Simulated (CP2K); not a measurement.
**C2H5AlS (SMILES [AlH2][CH]1CS1) at AM1**

What is the vertical singlet–triplet gap of C2H5AlS at AM1? 

Program for the calculation: CP2K 2026.2.

6 further runs of the same task are left out: 1 that didn't finish, 5 set aside as unsound or not needed.

### Step 1. Starting point

C2H5AlS: 9 atoms, total charge 0, spin state singlet. As SMILES, `[AlH2][CH]1CS1`. Geometry: a rough force-field guess.

Bond lengths: Al1–C2 1.949 Å, C2–C3 1.446 Å, C2–S4 1.794 Å, C3–S4 1.751 Å, Al1–H5 1.651 Å, Al1–H6 1.592 Å, C2–H7 1.126 Å, C3–H8 1.101 Å, C3–H9 1.121 Å. Some angles: Al1–C2–C3 115.6°, Al1–C2–S4 113.1°, C3–C2–S4 64.4°, C2–C3–S4 67.5°, C2–S4–C3 48.1°, Al1–C2–H7 123.1°, C3–C2–H7 114.7°, S4–C2–H7 111.1°, C2–Al1–H5 119.4°, C2–Al1–H6 123.4°.

### Step 2. Energy and gradient at AM1

Contents of molecule.inp:

```
&FORCE_EVAL
  METHOD Quickstep
  &DFT
    CHARGE 0
    MULTIPLICITY 1
    &QS
      METHOD AM1
      EPS_DEFAULT 1.0E-10
      &SE
        &COULOMB
          CUTOFF [angstrom] 50
          RC_RANGE [angstrom] 0
        &END COULOMB
        &EXCHANGE
          CUTOFF [angstrom] 50
          RC_RANGE [angstrom] 0
        &END EXCHANGE
      &END SE
    &END QS
    &POISSON
      PERIODIC NONE
      POISSON_SOLVER ANALYTIC
    &END POISSON
    &SCF
      SCF_GUESS ATOMIC
      EPS_SCF 1.0E-07
      MAX_SCF 30
      &OT ON
        MINIMIZER DIIS
        PRECONDITIONER FULL_SINGLE_INVERSE
      &END OT
      &OUTER_SCF
        EPS_SCF 1.0E-07
        MAX_SCF 5
      &END OUTER_SCF
    &END SCF
    &PRINT
      &MOMENTS
        PERIODIC F
        REFERENCE COM
        MAX_MOMENT 1
      &END MOMENTS
      &MO_CUBES
        NLUMO 5
        NHOMO -1
        WRITE_CUBE F
      &END MO_CUBES
      &HIRSHFELD OFF
      &END HIRSHFELD
    &END PRINT
  &END DFT
  &SUBSYS
    &CELL
      ABC [angstrom] 11.3 12.3 11.2
      PERIODIC NONE
    &END CELL
    &COORD
      Al    -0.832300     1.281900     0.371300
      C      0.276900     0.015800    -0.611600
      C      0.721400    -1.138800     0.136500
      S     -0.569000    -1.521400    -0.983400
      H     -1.176000     2.751200    -0.299600
      H     -1.524500     0.943800     1.764000
      H      0.955400     0.319000    -1.457500
      H      0.509300    -1.158400     1.216900
      H      1.727300    -1.539300    -0.153800
    &END COORD
    &TOPOLOGY
      &CENTER_COORDINATES
      &END CENTER_COORDINATES
    &END TOPOLOGY
  &END SUBSYS
  &PRINT
    &FORCES ON
    &END FORCES
  &END PRINT
&END FORCE_EVAL

&GLOBAL
  PROJECT_NAME molecule
  RUN_TYPE ENERGY_FORCE
  PRINT_LEVEL MEDIUM
&END GLOBAL
```

Run with:

```bash
$ OMP_NUM_THREADS=1 cp2k.psmp -i molecule.inp -o molecule.out
```

Output:

```text
CP2K| version string:                                       CP2K version 2026.2
[...]
 GLOBAL| Method name                                                        CP2K
[...]
 GLOBAL| Run type                                                   ENERGY_FORCE
[...]
                             - Atoms:                                          9
[...]
                             - Spherical basis functions:                     21
[...]
 Number of electrons:                                                         22
[...]
     1 OT DIIS     0.80E-01    0.0     0.28938211       -17.3437114011 -1.73E+01
[...]
    23 OT DIIS     0.80E-01    0.0     0.00000008       -20.8264865007 -4.41E-13
  *** SCF run converged in    23 steps ***
  Core-core repulsion energy [eV]:                           1173.29996775917039
  Core Hamiltonian energy [eV]:                              -871.58733376527425
  Two-electron integral energy [eV]:                        -1736.86030509365423
  Electronic energy [eV]:                                   -1740.01748631210148
  Total energy [eV]:                                         -566.71751855293098
  Atomic reference energy [eV]:                               569.21088393928540
  Heat of formation [kcal/mol]:                                57.49837631001263
[...]
 SE_DIPOLE| Moment [Debye]         -1.40444320      -0.86085933      -0.93726082
 SE_DIPOLE| Derivative [a.u.]       0.00000000       0.00000000       0.00000000
 *** WARNING in qs_scf_post_se.F:140 :: Printing of MO cube files not ***
 *** implemented for Semi-Empirical method.                           ***
 ENERGY| Total FORCE_EVAL ( QS ) energy [hartree]            -20.826486500663410
 FORCES| Atomic forces [hartree/bohr]
 FORCES|   Atom     x               y               z               |f|
 FORCES|      1 -6.48344264E-04  6.11343101E-03 -1.81908719E-02   1.92016200E-02
 FORCES|      2 -2.56403212E-02  6.01349951E-02 -3.85494590E-03   6.54866728E-02
 FORCES|      3  2.88294874E-02 -2.20081088E-02  1.84208003E-02   4.06795044E-02
 FORCES|      4 -2.18326350E-02 -8.30596653E-03 -8.67411665E-03   2.49177313E-02
 FORCES|      5  1.17370923E-02 -4.45111829E-02  1.86912585E-02   4.96826718E-02
 FORCES|      6  1.96674652E-02  4.95508858E-03 -3.33085400E-02   3.89977041E-02
 FORCES|      7 -1.04673076E-02  8.78847941E-03  1.35843545E-02   1.92700957E-02
 FORCES|      8  3.52217423E-03 -4.81260449E-03  3.89307080E-03   7.12199927E-03
 FORCES|      9 -5.16761101E-03 -3.54131492E-04  9.43899031E-03   1.07668078E-02
 FORCES| Sum    -1.11022302E-16 -8.32667268E-17  6.34908792E-16
 FORCES| Total atomic force                                       6.49898818E-16
[...]
```

Wall time 0.52 s (1 thread of Arm Neoverse V2, shared host).

### Step 3. The triplet

Contents of job.inp:

```
&FORCE_EVAL
   METHOD Quickstep
   &DFT
      MULTIPLICITY 3
      UKS T
      &QS
         METHOD AM1
         EPS_DEFAULT 1.0E-10
         &SE
            &COULOMB
               CUTOFF [angstrom] 50
               RC_RANGE [angstrom] 0
            &END COULOMB
            &EXCHANGE
               CUTOFF [angstrom] 50
               RC_RANGE [angstrom] 0
            &END EXCHANGE
         &END SE
      &END QS
      &POISSON
         PERIODIC NONE
         POISSON_SOLVER ANALYTIC
      &END POISSON
      &SCF
         SCF_GUESS ATOMIC
         EPS_SCF 1.0E-07
         MAX_SCF 100
         ADDED_MOS 2
         &DIAGONALIZATION
            ALGORITHM STANDARD
         &END DIAGONALIZATION
         &MIXING
            METHOD DIRECT_P_MIXING
            ALPHA 0.4
         &END MIXING
      &END SCF
      ! extra output
      &PRINT
         &MOMENTS
            PERIODIC F
            REFERENCE COM
            MAX_MOMENT 1
         &END MOMENTS
         &MO ON
            ENERGIES T
            OCCUPATION_NUMBERS T
            NDIGITS 6
            &EACH
               QS_SCF 0
            &END EACH
            ADD_LAST NUMERIC
         &END MO
         &HIRSHFELD OFF
         &END HIRSHFELD
      &END PRINT
   &END DFT
   ! atoms, cell and kinds
   &SUBSYS
      &CELL
         ABC 11.3 12.3 11.2
         PERIODIC NONE
      &END CELL
      &COORD
         Al    -0.832300     1.281900     0.371300
         C      0.276900     0.015800    -0.611600
         C      0.721400    -1.138800     0.136500
         S     -0.569000    -1.521400    -0.983400
         H     -1.176000     2.751200    -0.299600
         H     -1.524500     0.943800     1.764000
         H      0.955400     0.319000    -1.457500
         H      0.509300    -1.158400     1.216900
         H      1.727300    -1.539300    -0.153800
      &END COORD
      &TOPOLOGY
         &CENTER_COORDINATES
         &END CENTER_COORDINATES
      &END TOPOLOGY
   &END SUBSYS
   &PRINT
      &FORCES ON
      &END FORCES
   &END PRINT
&END FORCE_EVAL

&GLOBAL
   PROJECT_NAME job
   RUN_TYPE ENERGY_FORCE
   PRINT_LEVEL MEDIUM
&END GLOBAL
```

Run with:

```bash
$ OMP_NUM_THREADS=1 cp2k.psmp -i job.inp -o job.out
```

Output:

```text
CP2K| version string:                                       CP2K version 2026.2
[...]
 GLOBAL| Method name                                                        CP2K
[...]
 GLOBAL| Run type                                                   ENERGY_FORCE
[...]
                             - Atoms:                                          9
[...]
                             - Spherical basis functions:                     21
[...]
 Number of electrons:                                                         12
[...]
     1 P_Mix/Diag. 0.40E+00    0.0     0.38278947       -15.8571949458 -1.59E+01
[...]
    42 DIIS/Diag.  0.68E-07    0.0     0.00000009       -20.7798509946 -5.33E-14
  *** SCF run converged in    42 steps ***
  Core-core repulsion energy [eV]:                           1173.29996775917039
  Core Hamiltonian energy [eV]:                              -864.17216316041731
  Two-electron integral energy [eV]:                        -1749.15261298726318
  Electronic energy [eV]:                                   -1738.74846965404913
  Total energy [eV]:                                         -565.44850189487852
  Atomic reference energy [eV]:                               569.21088393928540
  Heat of formation [kcal/mol]:                                86.76259797110703
[...]
 SE_DIPOLE| Moment [Debye]         -0.80973750       1.28372389      -0.07208901
 SE_DIPOLE| Derivative [a.u.]       0.00000000       0.00000000       0.00000000
 ENERGY| Total FORCE_EVAL ( QS ) energy [hartree]            -20.779850994555169
 FORCES| Atomic forces [hartree/bohr]
 FORCES|   Atom     x               y               z               |f|
 FORCES|      1  6.26828533E-03 -7.45219854E-04 -2.50124642E-02   2.57967075E-02
 FORCES|      2 -1.80882185E-02  4.41829788E-02  2.08684977E-02   5.21038718E-02
 FORCES|      3  1.75231382E-02  6.35090569E-03  1.27494759E-03   1.86820734E-02
 FORCES|      4 -1.31781208E-02 -7.81387777E-03 -4.75999106E-03   1.60429756E-02
 FORCES|      5  1.19747600E-02 -4.40731617E-02  1.93353736E-02   4.95953136E-02
 FORCES|      6  1.87123688E-02  5.15036540E-03 -3.33458482E-02   3.85826982E-02
 FORCES|      7 -1.63803013E-02  6.47173586E-03  1.23638627E-02   2.15188926E-02
 FORCES|      8  9.44025780E-04 -6.98397021E-03  1.45708282E-03   7.19653493E-03
 FORCES|      9 -7.77593754E-03 -2.53975624E-03  7.81853902E-03   1.13157023E-02
 FORCES| Sum     8.32667268E-17  5.82867088E-16  3.36536354E-16
 FORCES| Total atomic force                                       6.78177048E-16
[...]
```

It took 0.28 s on 1 thread of Arm Neoverse V2, shared host.

### Step 4. Summary of results

At AM1:

| quantity | value |
| --- | --- |
| singlet: total energy | -20.82649 Eh |
| singlet: dipole moment | 1.90 D |
| singlet: heat of formation at this unrelaxed shape | 57.5 kcal/mol |
| singlet: largest force on an atom | 3.367 eV/Å |
| triplet: total energy | -20.77985 Eh |
| triplet: dipole moment | 1.52 D |
| triplet: HOMO energy (highest over α and β) | -7.76 eV |
| triplet: LUMO energy (lowest over α and β) | -1.67 eV |
| triplet: heat of formation at this unrelaxed shape | 86.8 kcal/mol |
| triplet: largest force on an atom | 2.679 eV/Å |
| vertical energy of the triplet above the singlet | 1.269 eV |

**Reading.** At this shape the triplet lies 1.27 eV (29 kcal/mol) above the singlet. The largest force (singlet) is 3.37 eV/Å: the shape isn't a stationary point for this species at this level.
